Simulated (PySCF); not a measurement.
# C₅H₈Cl₂CrP: ligand-field states

Wanted: ligand-field states for C₅H₈Cl₂CrP (`[PH3]->[Cr+]1234([Cl])([Cl])<-[cH]5[cH]->1[cH]->2[cH-]->3[cH]->45`).

Programs: PySCF 2.14.0, with routines of our own; each step states its level. All values are computed. Atoms count from 0.

### Step 1. The system as given

17 atoms, charge 0, states of the metal's open shell are computed; geometry from: GFN2-xTB, shaken.

### Step 2. Geometry optimisation at B3LYP-D3(BJ)/def2-SVP

The job: settings as JSON, then the geometry in Å.

```
{"job": {"xc": "B3LYP", "basis": "def2-SVP", "d3": "d3bj", "grid": 1, "maxiter": 40, "kind": "geom"}, "charge": 0, "metal": "Cr", "open_shell": "d3"}
Cr     0.285130     0.309690    -0.554890
C      0.123910    -0.777420     1.376510
C     -0.941130     0.168200     1.303930
C     -0.408830     1.453880     1.280410
C      1.010300     1.327100     1.310530
C      1.348140    -0.056450     1.384080
H      0.017510    -1.854430     1.523900
H     -1.991860    -0.116080     1.412570
H     -0.962870     2.363740     1.260790
H      1.696840     2.160070     1.420360
H      2.305750    -0.444560     1.526770
Cl     2.077880     0.324900    -1.863870
Cl    -0.914950     1.480220    -2.095130
P     -0.689230    -1.266070    -1.993390
H     -0.573160    -2.658390    -1.923440
H     -0.444010    -1.156150    -3.347420
H     -2.075430    -1.241440    -2.110600
```

The run is started by

```console
> OMP_NUM_THREADS=1 python lf_run.py task.json out
```

One launch serves the whole session: the jobs run in the order shown.

What it wrote:

```text
step   0  E = -2501.10088270  max force = 0.039676
step   1  E = -2501.11308372  max force = 0.017812
step   2  E = -2501.11652188  max force = 0.013167
step   3  E = -2501.11821531  max force = 0.006209
step   4  E = -2501.11856700  max force = 0.002550
step   5  E = -2501.11876502  max force = 0.003998
step   6  E = -2501.11884793  max force = 0.003792
step   7  E = -2501.11900158  max force = 0.001737
step   8  E = -2501.11905434  max force = 0.001471
step   9  E = -2501.11911646  max force = 0.001173
step  10  E = -2501.11915052  max force = 0.001466
step  11  E = -2501.11918050  max force = 0.001036
step  12  E = -2501.11919726  max force = 0.000784
step  13  E = -2501.11920514  max force = 0.000769
step  14  E = -2501.11920844  max force = 0.000618
step  15  E = -2501.11921060  max force = 0.000382
optimisation converged
```

Wall time 15 min (1 thread of Intel Xeon Platinum 8259CL at 2.50GHz, shared host); peak memory 0.83 GiB.

Step by step:

```csv
step,energy from step 0 (eV),largest force component (eV/Å)
0,0.0000,2.0402
1,-0.3320,0.9159
2,-0.4256,0.6771
3,-0.4716,0.3193
4,-0.4812,0.1311
5,-0.4866,0.2056
6,-0.4889,0.1950
7,-0.4930,0.0893
8,-0.4945,0.0756
9,-0.4962,0.0603
10,-0.4971,0.0754
11,-0.4979,0.0533
12,-0.4984,0.0403
13,-0.4986,0.0395
14,-0.4987,0.0318
15,-0.4987,0.0196
```

Distances of close pairs at the start and the end, largest changes first:

```csv
bond,before (Å),after (Å),change (Å)
Cr0–P13,2.346,2.439,+0.094
Cr0–C1,2.222,2.275,+0.052
C5–H10,1.043,1.088,+0.045
Cr0–Cl11,2.220,2.257,+0.037
Cr0–C2,2.231,2.265,+0.034
P13–H15,1.380,1.410,+0.030
P13–H16,1.391,1.420,+0.029
C2–C3,1.392,1.419,+0.028
```

The final coordinates are the input of the step that follows.

```csv
at the end point,value
point group (found at 0.08 Å tolerance),C1
"rotational constants (GHz, main isotopes)","1.031, 0.785, 0.710"
dipole moment (D),5.24
⟨S²⟩,3.809
```

### Step 3. Ligand-field states: state-averaged CASSCF

The job: settings as JSON, then the geometry in Å.

```
{"job": {"kind": "lf", "basis": {"metal": "x2c-TZVPall", "ligand": "x2c-SVPall"}, "nevpt": true, "tol": 5}, "charge": 0, "metal": "Cr", "open_shell": "d3"}
Cr     0.000000     0.000000     0.000000
C      1.349687     0.000000     1.830809
C      0.553225    -1.187229     1.847943
C     -0.806092    -0.796016     1.964146
C     -0.859077     0.623327     1.982824
C      0.479249     1.113740     1.912685
H      2.434189     0.043968     1.741701
H      0.917476    -2.209854     1.768592
H     -1.662590    -1.466447     1.940069
H     -1.760940     1.232308     2.007917
H      0.767895     2.160706     1.850882
Cl    -0.145691     1.928803    -1.162608
Cl    -1.276478    -1.430841    -1.187286
P      1.716772    -0.571513    -1.635770
H      2.928989     0.161914    -1.737387
H      1.218218    -0.405201    -2.944222
H      2.242038    -1.887571    -1.734356
```

With the program's defaults for keys left out, this is: state-averaged CASSCF of the metal d shell, SC-NEVPT2 on the averaged canonical orbitals, state-interaction spin-orbit coupling.

What it wrote:

```text
basis functions 212, electrons 111, active (3e, 5o)
stage 1: DIIS on the effective Fock matrix, level shift 0.30
cycle   1  E = -2506.1689950182  dE = -2.506e+03  max|g| = 3.255e-01
cycle   2  E = -2506.2892522939  dE = -1.203e-01  max|g| = 2.346e-01
cycle   3  E = -2502.9578089046  dE =  3.331e+00  max|g| = 1.832e+00
cycle   4  E = -2504.1965659041  dE = -1.239e+00  max|g| = 1.420e+00
cycle   5  E = -2504.2770560272  dE = -8.049e-02  max|g| = 1.256e+00
cycle   6  E = -2504.4207794449  dE = -1.437e-01  max|g| = 1.182e+00
cycle   7  E = -2504.5088679763  dE = -8.809e-02  max|g| = 1.294e+00
cycle   8  E = -2504.5018978856  dE =  6.970e-03  max|g| = 1.469e+00
cycle   9  E = -2504.4526808748  dE =  4.922e-02  max|g| = 1.512e+00
cycle  10  E = -2504.3981867843  dE =  5.449e-02  max|g| = 1.539e+00
cycle  11  E = -2504.4884614424  dE = -9.027e-02  max|g| = 1.083e+00
cycle  12  E = -2503.9199629460  dE =  5.685e-01  max|g| = 1.408e+00
cycle  13  E = -2504.3360986493  dE = -4.161e-01  max|g| = 1.248e+00
cycle  14  E = -2505.0464950965  dE = -7.104e-01  max|g| = 1.081e+00
cycle  15  E = -2505.9183522291  dE = -8.719e-01  max|g| = 4.292e-01
stage 2: quasi-Newton rotations from the point of smallest gradient
cycle  18  E = -2506.4010516433  dE = -1.118e-01  max|g| = 7.034e-02
cycle  19  E = -2506.4313414003  dE = -3.029e-02  max|g| = 1.381e-02
cycle  20  E = -2506.4346199030  dE = -3.279e-03  max|g| = 1.037e-02
cycle  21  E = -2506.4352058484  dE = -5.859e-04  max|g| = 3.344e-03
cycle  22  E = -2506.4352629650  dE = -5.712e-05  max|g| = 8.693e-04
cycle  23  E = -2506.4352700060  dE = -7.041e-06  max|g| = 4.655e-04
cycle  24  E = -2506.4352712090  dE = -1.203e-06  max|g| = 2.250e-04
cycle  25  E = -2506.4352714694  dE = -2.603e-07  max|g| = 7.055e-05
cycle  26  E = -2506.4352715091  dE = -3.969e-08  max|g| = 2.295e-05
cycle  27  E = -2506.4352715139  dE = -4.849e-09  max|g| = 9.015e-06
converged average energy = -2506.4352715139

 mult deg   label        CASSCF/cm-1   NEVPT2/cm-1
   4   1   4F                  0.0           0.0
   2   1   2G              15491.5       12739.7
   2   1   2G              16157.0       13947.7
   2   1   2G              17161.5       14736.8
   4   1   4F              11647.6       15499.2
   2   1   2G              18232.7       16031.8
   4   1   4F              12657.7       16811.4
   2   1   2G              20240.4       18115.5
   4   1   4F              13560.6       18134.7
   4   1   4F              15303.2       19330.2
   2   1   2G              22712.0       21505.9
   4   1   4P              23797.4       26559.5
   2   1   2G              26281.1       26820.3
   4   1   4F              22773.8       28045.8
   2   1   2G              27349.2       28411.0
   2   1   2H              27881.4       28736.6
   2   1   2G              27230.2       28988.6
   2   1   2G              27392.0       29283.7
   2   1   2H              29722.1       31180.5
   2   1   2H              31406.2       32518.7
   2   1   2H              30620.6       32583.4
   2   1   2H              30542.9       32926.6
   4   1   4P              30496.5       33958.8
   2   1   2H              31953.1       34565.3
   2   1   2H              33019.4       35074.5
   4   1   4F              29481.9       35865.8
   2   1   2H              34337.1       36263.6
   2   1   2H              36071.7       37848.5
   2   1   2H              38027.0       38621.1
   2   1   2H              37258.8       39440.3
   2   1   2H              39327.2       41079.4
   4   1   4P              38414.0       42973.2
   2   1   2F              45525.3       45138.6
   2   1   2D              41814.9       45805.9
   2   1   2F              45889.0       46669.0
   2   1   2H              42956.5       46976.7
   2   1   2G              42766.1       47566.4
   2   1   2H              44663.6       49071.4
   2   1   2F              47211.0       50162.1
   2   1   2G              46537.5       50569.6
   2   1   2F              50377.0       52448.1
   2   1   2F              52965.8       52513.4
   2   1   2F              51110.9       52969.0
   2   1   2F              54508.5       56570.2
   2   1   2F              55209.2       57353.6
   2   1   2D              67459.5       64209.1
   2   1   2D              67832.9       64774.7
   2   1   2D              73544.7       71909.4
   2   1   2D              74425.6       72102.8
   2   1   2D              72994.0       72695.2

spin-orbit levels / cm-1
      0.00  x2  4F 1.00
      5.59  x2  4F 1.00
  12734.25  x2  2G 1.00
  13937.88  x2  2G 0.99
  14668.54  x2  2G 0.93 4F 0.06
  15501.01  x2  4F 0.98
  15551.51  x2  4F 0.93 2G 0.06
  16020.31  x2  2G 0.95
  16813.02  x2  4F 0.98
  16821.10  x2  4F 0.98
  18056.72  x2  2G 0.61 4F 0.38
  18148.73  x2  4F 0.94
  18204.89  x2  4F 0.62 2G 0.36
  19344.81  x2  4F 0.99
  19388.21  x2  4F 0.97
  21532.54  x2  2G 0.99
  26541.50  x2  4P 0.97
  26568.13  x2  4P 0.99
  26815.12  x2  2G 0.95
  28020.39  x2  4F 0.94
  28064.58  x2  4F 0.95
  28445.78  x2  2G 0.94 4F 0.04
  28767.67  x2  2H 0.94
  29006.36  x2  2G 0.92 2G 0.04
  29314.08  x2  2G 0.95 2G 0.04
  31176.61  x2  2H 0.99
  32513.59  x2  2H 0.70 2H 0.28
  32579.64  x2  2H 0.66 2H 0.29 2H 0.04
  32953.07  x2  2H 0.95 2H 0.04
  33976.87  x2  4P 0.99
```

It took 39 s on 1 thread of Intel Xeon Platinum 8259CL at 2.50GHz, shared host; peak memory 0.73 GiB.

Warnings kept with the result: strongly covalent, metal-shell active space is small for this complex.

In short:

```csv
quantity,value
spin-orbit constant ζ,230 cm⁻¹
```

Powder susceptibility:

```csv
T (K),χT (cm³ K/mol),μ(eff)
2,1.440,3.39
5,1.697,3.68
10,1.788,3.78
20,1.818,3.81
30,1.825,3.82
50,1.830,3.83
75,1.833,3.83
100,1.835,3.83
150,1.839,3.83
200,1.843,3.84
250,1.847,3.84
300,1.851,3.85
```

Orbitals, density, ELF and potential are computed afterwards from the orbital file.

The spin density lies nearest to Cr0 93 %.

(Part 1 of 2 ends here.)
